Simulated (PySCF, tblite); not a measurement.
# C₇H₁₁N₂+, a complex of two parts: infrared bands, interaction energy and NMR shifts, part 3 of 4

tblite 0.8.0 and PySCF 2.14.0. Atoms count from 0, parts from 1. Earlier steps stand in the parts before.

## (7) Nuclear shieldings: B3LYP/pcSseg-0

Job settings and geometry (Å):

```
{"job": {"kind": "nmr", "xc": "B3LYP", "basis": "pcSseg-0", "pop": false, "grid": 0, "scf": {"max_cycle": 53}}, "charge": 1, "multiplicity": 1, "parts": [{"atoms": "0-11", "charge": 0, "multiplicity": 1}, {"atoms": "12-19", "charge": 1, "multiplicity": 1}]}
C      1.096345     0.193014     0.354505
C      0.159255     1.203242     0.206367
C     -1.174231     0.887174    -0.035740
C     -1.564531    -0.442261    -0.148574
C     -0.625719    -1.453795     0.011243
C      0.705857    -1.134173     0.258518
H      2.133562     0.439125     0.516782
H      0.467573     2.236240     0.253716
H     -1.894179     1.674507    -0.206830
H     -2.590288    -0.687707    -0.377062
H     -0.920253    -2.485306    -0.115858
H      1.440317    -1.920151     0.347198
N     -1.020886    -1.336087     3.074289
C     -1.503493    -0.250993     3.610217
N     -1.703990     0.856133     2.954696
H     -0.773412    -1.380651     2.075776
H     -0.886419    -2.169857     3.627282
H     -1.753773    -0.272868     4.667801
H     -2.082063     1.669145     3.418002
H     -1.488429     0.929768     1.948428
```

Level: GIAO B3LYP/pcSseg-0 NMR shielding, non-relativistic, gas phase.

The log of the run:

```text
final grid: 16552 points
cycle   1  E = -381.8284819430  dE =  1.569e+00  |g| = 3.389e-01  |ddm| = 4.559e+00
cycle   2  E = -381.8280301067  dE =  4.518e-04  |g| = 3.736e-01  |ddm| = 8.577e-01
cycle   3  E = -381.8602864764  dE = -3.226e-02  |g| = 5.709e-02  |ddm| = 3.699e-01
cycle   4  E = -381.8609331525  dE = -6.467e-04  |g| = 2.326e-02  |ddm| = 8.404e-02
cycle   5  E = -381.8610616281  dE = -1.285e-04  |g| = 5.867e-03  |ddm| = 3.144e-02
cycle   6  E = -381.8610704720  dE = -8.844e-06  |g| = 2.600e-03  |ddm| = 1.176e-02
cycle   7  E = -381.8610723626  dE = -1.891e-06  |g| = 3.006e-04  |ddm| = 3.615e-03
cycle   8  E = -381.8610723800  dE = -1.736e-08  |g| = 1.630e-04  |ddm| = 4.737e-04
cycle   9  E = -381.8610723858  dE = -5.817e-09  |g| = 4.583e-05  |ddm| = 1.964e-04
cycle  10  E = -381.8610723863  dE = -4.686e-10  |g| = 1.289e-05  |ddm| = 5.894e-05
converged SCF energy = -381.8610723863

GIAO shielding tensors (ppm)
atom      isotropic    diamagn.    paramagn.     s11        s22        s33       span
  0 C       47.571     260.362    -212.791    -66.120     19.307    189.527    255.648
  1 C       44.989     260.134    -215.146    -71.068     16.922    189.112    260.180
  2 C       55.249     261.369    -206.120    -58.587     34.415    189.921    248.508
  3 C       45.113     260.413    -215.300    -71.291     18.325    188.304    259.595
  4 C       53.975     261.417    -207.442    -59.867     31.942    189.850    249.716
  5 C       45.630     260.403    -214.773    -70.312     17.910    189.294    259.606
  6 H       25.261      31.140      -5.879     22.696     25.872     27.216      4.520
  7 H       25.086      31.403      -6.317     23.064     25.172     27.022      3.957
  8 H       25.296      31.482      -6.185     23.442     25.911     26.536      3.094
  9 H       25.249      30.926      -5.677     23.167     25.439     27.142      3.975
 10 H       25.311      31.140      -5.829     23.312     25.930     26.692      3.380
 11 H       25.089      31.205      -6.116     23.128     25.212     26.927      3.799
 12 N      128.660     336.018    -207.358     27.642    160.251    198.087    170.444
 13 C       28.207     242.488    -214.281    -62.059     -3.745    150.424    212.483
 14 N      126.644     336.197    -209.553     25.804    156.343    197.785    171.981
 15 H       28.359      33.276      -4.918     18.195     22.345     44.536     26.341
 16 H       27.945      26.969       0.976     23.000     26.247     34.588     11.589
 17 H       26.131      21.853       4.278     23.798     25.846     28.750      4.952
 18 H       27.833      26.980       0.853     23.033     26.037     34.429     11.396
 19 H       27.774      32.881      -5.107     17.578     22.050     43.694     26.116

== part 1 alone, relaxed ==
final grid: 10240 points
cycle   1  E = -231.7685072501  dE =  9.005e-01  |g| = 2.740e-01  |ddm| = 3.734e+00
cycle   2  E = -231.7734309619  dE = -4.924e-03  |g| = 2.485e-01  |ddm| = 6.155e-01
cycle   3  E = -231.7903178836  dE = -1.689e-02  |g| = 8.263e-03  |ddm| = 2.915e-01
cycle   4  E = -231.7903383587  dE = -2.048e-05  |g| = 1.030e-03  |ddm| = 2.166e-02
cycle   5  E = -231.7903386914  dE = -3.327e-07  |g| = 3.039e-04  |ddm| = 3.171e-03
cycle   6  E = -231.7903387118  dE = -2.035e-08  |g| = 1.264e-04  |ddm| = 4.706e-04
cycle   7  E = -231.7903387159  dE = -4.103e-09  |g| = 3.958e-05  |ddm| = 1.811e-04
cycle   8  E = -231.7903387163  dE = -4.324e-10  |g| = 1.958e-06  |ddm| = 4.739e-05
converged SCF energy = -231.7903387163

GIAO shielding tensors (ppm)
atom      isotropic    diamagn.    paramagn.     s11        s22        s33       span
  0 C       53.601     259.297    -205.695    -59.791     35.647    184.948    244.738
  1 C       53.759     259.378    -205.619    -59.779     36.010    185.047    244.826
  2 C       53.858     259.420    -205.561    -59.752     36.238    185.090    244.842
  3 C       53.594     259.305    -205.711    -59.838     35.683    184.937    244.775
  4 C       53.767     259.378    -205.611    -59.770     36.010    185.060    244.829
  5 C       53.875     259.414    -205.539    -59.704     36.229    185.099    244.804
  6 H       25.959      30.326      -4.367     23.496     26.276     28.103      4.607
  7 H       25.958      30.333      -4.375     23.499     26.278     28.097      4.598
  8 H       25.962      30.345      -4.383     23.507     26.284     28.095      4.588
  9 H       25.959      30.330      -4.372     23.497     26.275     28.105      4.608
 10 H       25.959      30.335      -4.376     23.500     26.279     28.099      4.599
 11 H       25.962      30.341      -4.379     23.507     26.285     28.093      4.586

== part 2 alone, relaxed ==
final grid: 6312 points
cycle   1  E = -150.0381482311  dE =  6.519e-01  |g| = 2.265e-01  |ddm| = 2.532e+00
cycle   2  E = -150.0323793591  dE =  5.769e-03  |g| = 2.944e-01  |ddm| = 3.786e-01
cycle   3  E = -150.0507972682  dE = -1.842e-02  |g| = 2.243e-02  |ddm| = 2.074e-01
cycle   4  E = -150.0508901083  dE = -9.284e-05  |g| = 8.422e-03  |ddm| = 2.257e-02
cycle   5  E = -150.0509057142  dE = -1.561e-05  |g| = 8.637e-04  |ddm| = 7.091e-03
cycle   6  E = -150.0509059234  dE = -2.092e-07  |g| = 9.143e-05  |ddm| = 1.064e-03
cycle   7  E = -150.0509059235  dE = -9.476e-11  |g| = 1.029e-04  |ddm| = 1.720e-04
cycle   8  E = -150.0509059258  dE = -2.284e-09  |g| = 4.429e-06  |ddm| = 8.550e-05
cycle   9  E = -150.0509059258  dE = -4.718e-12  |g| = 1.693e-07  |ddm| = 4.448e-06
converged SCF energy = -150.0509059258

GIAO shielding tensors (ppm)
atom      isotropic    diamagn.    paramagn.     s11        s22        s33       span
  0 N      140.026     328.190    -188.163     38.030    178.842    203.207    165.177
  1 C       25.103     247.493    -222.391    -62.398     -9.308    147.014    209.411
  2 N      140.149     328.184    -188.035     38.223    178.920    203.304    165.081
  3 H       27.361      30.014      -2.653     22.828     25.390     33.865     11.037
  4 H       26.998      28.108      -1.111     22.715     24.373     33.905     11.190
  5 H       25.299      26.523      -1.224     23.622     25.886     26.388      2.766
  6 H       26.998      28.108      -1.111     22.709     24.374     33.909     11.200
  7 H       27.361      30.011      -2.649     22.825     25.391     33.869     11.044
```

Wall time 5.1 s (1 thread of Intel Xeon 6975P-C, shared host); peak memory 0.64 GiB.

A normal end doesn't make this result sound: grid level 0 is too coarse.

## (8) Interaction energy: minimum 2 of the search, PBE0-D3(BJ)/def2-SVP

Job settings and geometry (Å):

```
{"job": {"kind": "inter", "xc": "PBE0", "basis": "def2-SVP", "disp": "d3bj"}, "charge": 1, "multiplicity": 1, "parts": [{"atoms": "0-11", "charge": 0, "multiplicity": 1}, {"atoms": "12-19", "charge": 1, "multiplicity": 1}]}
C      1.282887     0.403031    -0.102475
C      0.363887     1.434852    -0.000655
C     -0.998822     1.151074     0.029954
C     -1.433042    -0.171434    -0.021843
C     -0.509209    -1.198608    -0.124320
C      0.846892    -0.911082    -0.165262
H      2.339224     0.621838    -0.109471
H      0.703347     2.456578     0.077693
H     -1.714719     1.947268     0.184839
H     -2.487739    -0.393947     0.042950
H     -0.844344    -2.224676    -0.144689
H      1.565442    -1.714422    -0.220673
N     -1.718801     0.189630    -4.792950
C     -1.429601     0.281256    -3.522074
N     -1.314998     1.390268    -2.858980
H     -1.880904     1.011595    -5.362010
H     -1.793856    -0.706883    -5.251006
H     -1.271579    -0.640969    -2.968603
H     -1.113693     1.371901    -1.836028
H     -1.444257     2.289410    -3.307677
```

Level: PBE0-D3(BJ)/def2-SVP interaction energy, counterpoise and uncorrected, gas phase.

The log of the run:

```text
part 1, own basis, geometry of the cluster
coarse grid: 10240 points
cycle   1  E = -231.7381819418  dE =  9.252e-01  |g| = 3.004e-01  |ddm| = 4.327e+00
cycle   2  E = -231.7411051289  dE = -2.923e-03  |g| = 3.005e-01  |ddm| = 8.575e-01
cycle   3  E = -231.7657818762  dE = -2.468e-02  |g| = 1.584e-02  |ddm| = 3.623e-01
cycle   4  E = -231.7658226098  dE = -4.073e-05  |g| = 7.626e-03  |ddm| = 3.480e-02
cycle   5  E = -231.7658304716  dE = -7.862e-06  |g| = 5.447e-03  |ddm| = 1.416e-02
cycle   6  E = -231.7658392902  dE = -8.819e-06  |g| = 1.224e-04  |ddm| = 6.173e-03
final grid: 99480 points
cycle   7  E = -231.8007296089  dE = -2.094e-05  |g| = 6.202e-03  |ddm| = 3.498e-02
cycle   8  E = -231.8007295389  dE =  6.997e-08  |g| = 6.396e-03  |ddm| = 1.506e-02
cycle   9  E = -231.8007406640  dE = -1.113e-05  |g| = 2.258e-04  |ddm| = 7.435e-03
cycle  10  E = -231.8007406746  dE = -1.054e-08  |g| = 7.685e-05  |ddm| = 3.713e-04
cycle  11  E = -231.8007406757  dE = -1.137e-09  |g| = 4.010e-05  |ddm| = 1.219e-04
cycle  12  E = -231.8007406761  dE = -4.245e-10  |g| = 1.047e-05  |ddm| = 5.017e-05
converged SCF energy = -231.8007406761

part 2, own basis, geometry of the cluster
coarse grid: 6312 points
cycle   1  E = -150.0815548933  dE =  6.439e-01  |g| = 2.332e-01  |ddm| = 2.680e+00
cycle   2  E = -150.0809055788  dE =  6.493e-04  |g| = 2.572e-01  |ddm| = 3.549e-01
cycle   3  E = -150.0944273874  dE = -1.352e-02  |g| = 3.346e-02  |ddm| = 1.890e-01
cycle   4  E = -150.0946621632  dE = -2.348e-04  |g| = 7.402e-03  |ddm| = 2.738e-02
cycle   5  E = -150.0946701398  dE = -7.977e-06  |g| = 4.397e-03  |ddm| = 8.259e-03
cycle   6  E = -150.0946744325  dE = -4.293e-06  |g| = 4.433e-04  |ddm| = 3.442e-03
final grid: 60056 points
cycle   7  E = -150.1049040975  dE = -1.626e-05  |g| = 6.661e-03  |ddm| = 1.374e-02
cycle   8  E = -150.1049023552  dE =  1.742e-06  |g| = 7.466e-03  |ddm| = 9.619e-03
cycle   9  E = -150.1049138987  dE = -1.154e-05  |g| = 6.720e-04  |ddm| = 4.959e-03
cycle  10  E = -150.1049140035  dE = -1.047e-07  |g| = 1.463e-04  |ddm| = 6.005e-04
cycle  11  E = -150.1049140071  dE = -3.605e-09  |g| = 6.667e-05  |ddm| = 1.285e-04
cycle  12  E = -150.1049140080  dE = -9.468e-10  |g| = 1.400e-05  |ddm| = 5.606e-05
converged SCF energy = -150.1049140080

part 1, own basis, relaxed alone: E = -231.8008926169 (as before)

part 2, own basis, relaxed alone: E = -150.1055991600 (as before)

cluster
final grid: 159536 points
cycle   1  E = -381.9161330899  dE = -1.701e-02  |g| = 1.428e-01  |ddm| = 1.261e+00
cycle   2  E = -381.9105522679  dE =  5.581e-03  |g| = 1.965e-01  |ddm| = 5.071e-01
cycle   3  E = -381.9214695438  dE = -1.092e-02  |g| = 3.842e-02  |ddm| = 2.836e-01
cycle   4  E = -381.9218688992  dE = -3.994e-04  |g| = 4.434e-03  |ddm| = 4.747e-02
cycle   5  E = -381.9218720939  dE = -3.195e-06  |g| = 2.628e-03  |ddm| = 6.883e-03
cycle   6  E = -381.9218737047  dE = -1.611e-06  |g| = 7.310e-04  |ddm| = 3.129e-03
cycle   7  E = -381.9218738227  dE = -1.180e-07  |g| = 2.112e-04  |ddm| = 8.354e-04
cycle   8  E = -381.9218738332  dE = -1.057e-08  |g| = 3.773e-05  |ddm| = 2.423e-04
cycle   9  E = -381.9218738336  dE = -3.330e-10  |g| = 1.707e-05  |ddm| = 6.743e-05
converged SCF energy = -381.9218738336

part 1 in the basis of the cluster
final grid: 159536 points
cycle   1  E = -231.8017812066  dE = -1.047e-03  |g| = 2.592e-03  |ddm| = 2.803e-01
cycle   2  E = -231.8017854822  dE = -4.276e-06  |g| = 9.216e-04  |ddm| = 1.219e-02
cycle   3  E = -231.8017855556  dE = -7.338e-08  |g| = 8.485e-04  |ddm| = 2.024e-03
cycle   4  E = -231.8017857456  dE = -1.900e-07  |g| = 2.437e-04  |ddm| = 1.179e-03
cycle   5  E = -231.8017857628  dE = -1.728e-08  |g| = 4.264e-05  |ddm| = 3.295e-04
cycle   6  E = -231.8017857633  dE = -4.669e-10  |g| = 6.594e-06  |ddm| = 6.506e-05
converged SCF energy = -231.8017857633

part 2 in the basis of the cluster
final grid: 159536 points
cycle   1  E = -150.1057324416  dE = -8.171e-04  |g| = 2.452e-03  |ddm| = 4.396e-01
cycle   2  E = -150.1057352927  dE = -2.851e-06  |g| = 1.046e-03  |ddm| = 2.032e-02
cycle   3  E = -150.1057353640  dE = -7.129e-08  |g| = 8.969e-04  |ddm| = 1.669e-03
cycle   4  E = -150.1057355267  dE = -1.627e-07  |g| = 2.004e-04  |ddm| = 7.630e-04
cycle   5  E = -150.1057355358  dE = -9.054e-09  |g| = 3.186e-05  |ddm| = 1.639e-04
cycle   6  E = -150.1057355360  dE = -1.877e-10  |g| = 1.003e-05  |ddm| = 2.713e-05
converged SCF energy = -150.1057355360

Interaction energy (kcal/mol)
  counterpoise      -11.731
  uncorrected       -12.905
  dispersion part    -2.724
  deformation         0.531
  binding           -11.199

Decomposition of the uncorrected value (kcal/mol)
  electrostatic     -10.811
  Pauli              14.904
  orbital           -14.274
  dispersion         -2.724

Charge of each part in the cluster: 0.062 0.938
```

Run time: 31 s. Hardware: 1 thread of Intel Xeon 6975P-C, shared host; peak memory 0.65 GiB.

Counterpoise interaction energy: -11.73 kcal/mol.

[end of part 3 of 4]
